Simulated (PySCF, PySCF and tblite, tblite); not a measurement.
# C7H10O: conformers and averaged spectra, part 4 of 4

PySCF and tblite. Atoms count from 0. The steps go on from the part before.

### Step 18. Single-point energy, conformer 3: BLYP/def2-SVP in tetrahydrofuran

Job settings and geometry (Å):

```
{"job": {"xc": "BLYP", "basis": "def2-SVP", "solvent": "tetrahydrofuran", "kind": "sp"}, "charge": 0, "multiplicity": 1}
O      2.179928    -1.912745     0.848814
C      1.957516    -0.733383     0.754847
C      0.820976    -0.165017     0.010420
C     -0.140192    -1.110859    -0.695955
C     -1.553949    -0.684386    -0.260773
C     -1.450156     0.744718     0.311181
C      0.021961     0.982070     0.603558
C      0.921406     1.235901    -0.551544
H      2.603578     0.029608     1.241460
H     -0.027427    -1.041986    -1.781435
H      0.073982    -2.140103    -0.397585
H     -2.254882    -0.723775    -1.097178
H     -1.920248    -1.362427     0.515113
H     -2.040567     0.843111     1.224733
H     -1.821694     1.478247    -0.410706
H      0.293077     1.381368     1.575033
H      0.486928     1.404194    -1.529516
H      1.841002     1.781783    -0.372125
```

The program printed:

```text
coarse grid: 14888 points
cycle   1  E = -347.2533401412  dE =  9.749e-01  |g| = 9.170e-01  |ddm| = 4.718e+00
cycle   2  E = -346.4167727186  dE =  8.366e-01  |g| = 2.144e+00  |ddm| = 4.855e+00
cycle   3  E = -347.4056934694  dE = -9.889e-01  |g| = 3.691e-01  |ddm| = 4.105e+00
cycle   4  E = -347.4363017810  dE = -3.061e-02  |g| = 1.282e-01  |ddm| = 6.196e-01
cycle   5  E = -347.4399503228  dE = -3.649e-03  |g| = 4.145e-02  |ddm| = 2.044e-01
cycle   6  E = -347.4403563510  dE = -4.060e-04  |g| = 1.123e-02  |ddm| = 6.524e-02
cycle   7  E = -347.4403871439  dE = -3.079e-05  |g| = 2.711e-03  |ddm| = 1.558e-02
cycle   8  E = -347.4403887912  dE = -1.647e-06  |g| = 8.398e-04  |ddm| = 3.873e-03
final grid: 143384 points
cycle   9  E = -347.5315080211  dE = -6.954e-05  |g| = 1.006e-02  |ddm| = 6.930e-02
cycle  10  E = -347.5314252188  dE =  8.280e-05  |g| = 2.128e-02  |ddm| = 3.640e-02
cycle  11  E = -347.5315296189  dE = -1.044e-04  |g| = 4.769e-03  |ddm| = 2.945e-02
cycle  12  E = -347.5315342403  dE = -4.621e-06  |g| = 5.620e-04  |ddm| = 5.977e-03
cycle  13  E = -347.5315343115  dE = -7.113e-08  |g| = 2.009e-04  |ddm| = 9.834e-04
cycle  14  E = -347.5315343209  dE = -9.466e-09  |g| = 4.294e-05  |ddm| = 2.243e-04
cycle  15  E = -347.5315343213  dE = -3.899e-10  |g| = 1.782e-05  |ddm| = 6.763e-05
converged SCF energy = -347.5315343213
```

Run time: 18 s. Hardware: 1 thread of AMD EPYC, shared host; peak memory 0.62 GiB.

Key values: HOMO -5.44 eV, LUMO -1.28 eV; dipole 3.57 D.

### Step 19. Averages: properties at PW91/pcSseg-1 in tetrahydrofuran

Job settings and geometry (Å):

```
{"job": {"study": "conf", "smiles": "O=C[C@@]12CCC[C@@H]1C2", "search": {"seed": 9350, "n_embed": 90, "ff_keep": 18, "window": 4.0, "nmax": 7, "temps": [150, 200, 250, 298.15, 500], "t_ref": 298.15, "order": 0.002, "w0": 0}, "level": {"nmr": {"xc": "PW91", "basis": "pcSseg-1", "solvent": "tetrahydrofuran", "grid": 3, "scf": {"aux": "def2-universal-jkfit"}}, "sp": {"xc": "BLYP", "basis": "def2-SVP", "solvent": "tetrahydrofuran"}, "alter": {"geometry": "GFN1-xTB"}, "change": "PW91/pcSseg-1; solvent tetrahydrofuran; energies BLYP/def2-SVP; grid level 3; aux def2-universal-jkfit; GFN1-xTB geometries", "top": 4}, "kind": "conf"}, "charge": 0, "multiplicity": 1}
O     -1.861982    -2.184975    -1.060119
C     -1.880492    -1.037497    -0.696613
C     -0.754916    -0.373957    -0.017443
C      0.492569    -1.190238     0.284022
C      1.644794    -0.174527     0.350877
C      1.192751     1.057555    -0.454010
C     -0.322875     1.019103    -0.442107
C     -1.006303     0.828663     0.864437
H     -2.761977    -0.379789    -0.860197
H      0.397666    -1.746948     1.219248
H      0.643480    -1.910489    -0.525329
H      1.832820     0.108809     1.390164
H      2.568764    -0.593111    -0.053293
H      1.546325     0.996283    -1.487316
H      1.578500     1.982111    -0.016751
H     -0.850895     1.530819    -1.239767
H     -0.436136     0.902036     1.782013
H     -2.030853     1.172467     0.950527
```

The program printed:

```text
conformer  sym    E(xTB)   E(DFT)   G(298.15 K)  weight  dipole/D
    1     C1      0.000    0.000    0.000   0.7888    3.604
    2     C1      0.300    0.893    0.809   0.2012    3.490
    3     C1      1.401    2.688    2.593   0.0099    3.570

mean shielding (ppm) by class
class atoms           150 K      200 K      250 K   298.15 K      500 K
  0 O  0           -278.801   -278.434   -278.081   -277.776   -276.855
  1 C  1            -26.306    -26.536    -26.746    -26.911    -27.279
  2 C  2            128.003    128.212    128.397    128.536    128.779
  3 C  3            150.608    150.493    150.384    150.293     150.04
  4 C  4            155.467    155.394    155.308    155.213    154.749
  5 C  5            147.754    147.741    147.724    147.703    147.582
  6 C  6            144.277    143.633    143.033    142.542    141.291
  7 C  7            159.885    159.545    159.204    158.891    157.785
  8 H  8              22.03     21.964     21.904     21.856     21.744
  9 H  9             29.877     29.849     29.824     29.804     29.762
 10 H  10            29.051     29.053     29.053     29.053     29.038
 11 H  11            29.909     29.903     29.896      29.89     29.867
 12 H  12            29.633     29.628     29.623     29.618     29.597
 13 H  13            29.456     29.454     29.451     29.448     29.432
 14 H  14            29.539     29.543     29.546     29.549     29.561
 15 H  15             29.43     29.428     29.426     29.424     29.414
 16 H  16            30.429     30.432     30.436      30.44     30.455
 17 H  17            30.049     30.038     30.027     30.016     29.978
```

Run time: 3.9 min. Hardware: 1 thread of AMD EPYC, shared host. This counts the runs that the step sums up.

Against the first level, at 298 K (shieldings, ppm; largest changes first):

| atoms | KT2/pcSseg-1 in dichloromethane | PW91/pcSseg-1 in tetrahydrofuran | change |
| --- | --- | --- | --- |
| O0 | -230.3 | -277.8 | -47.5 |
| C1 | -9.6 | -26.9 | -17.3 |
| C2 | 138.2 | 128.5 | -9.7 |
| C6 | 150.8 | 142.5 | -8.3 |
| C7 | 166.9 | 158.9 | -8.0 |
| C3 | 157.0 | 150.3 | -6.7 |
| C5 | 153.9 | 147.7 | -6.2 |
| C4 | 161.2 | 155.2 | -6.0 |
| H8 | 22.26 | 21.86 | -0.41 |
| H10 | 29.29 | 29.05 | -0.24 |

Weights: from PBE0/def2-SVP in dichloromethane energies 1: 85 %, 2: 15 %, 3: 1 %, 4: 0 %; from BLYP/def2-SVP in tetrahydrofuran energies 1: 79 %, 2: 20 %, 3: 1 % (with a dispersion term where the level has one and the same thermal terms, so they don't follow from the SCF energies alone). Times: 4.3 min and 3.9 min.

### Step 20. What came out

This closing draws on all 4 parts.

```
                                             quantity                                                           value
                                           conformers             4; the first in weight is no. 1 (C1), 85 % at 298 K
                              root-mean-square dipole                                                          3.94 D
averaged ¹³C shifts (KT2/pcSseg-1 in dichloromethane)                   195.9, 48.1, 35.5, 32.5, 29.3, 25.1, 19.4 ppm
 averaged ¹H shifts (KT2/pcSseg-1 in dichloromethane)  9.34, 2.31, 2.12, 2.05, 2.02, 1.89, 1.75, 1.54, 1.40, 1.12 ppm
```

What this shows: At 298 K conformer 1 holds 85 % of the ensemble (97 % at 150 K, 70 % at 500 K). Among conformers over 5 %, H8 differs by 1.32 ppm, while the average moves by 0.30 ppm from 150 to 500 K. Going from KT2/pcSseg-1 in dichloromethane to PW91/pcSseg-1 in tetrahydrofuran moves O0 most, by 47.5 ppm of raw shielding (the geometries differ too); the energies behind both averages, dispersion terms included where typed, rank the same conformer first.
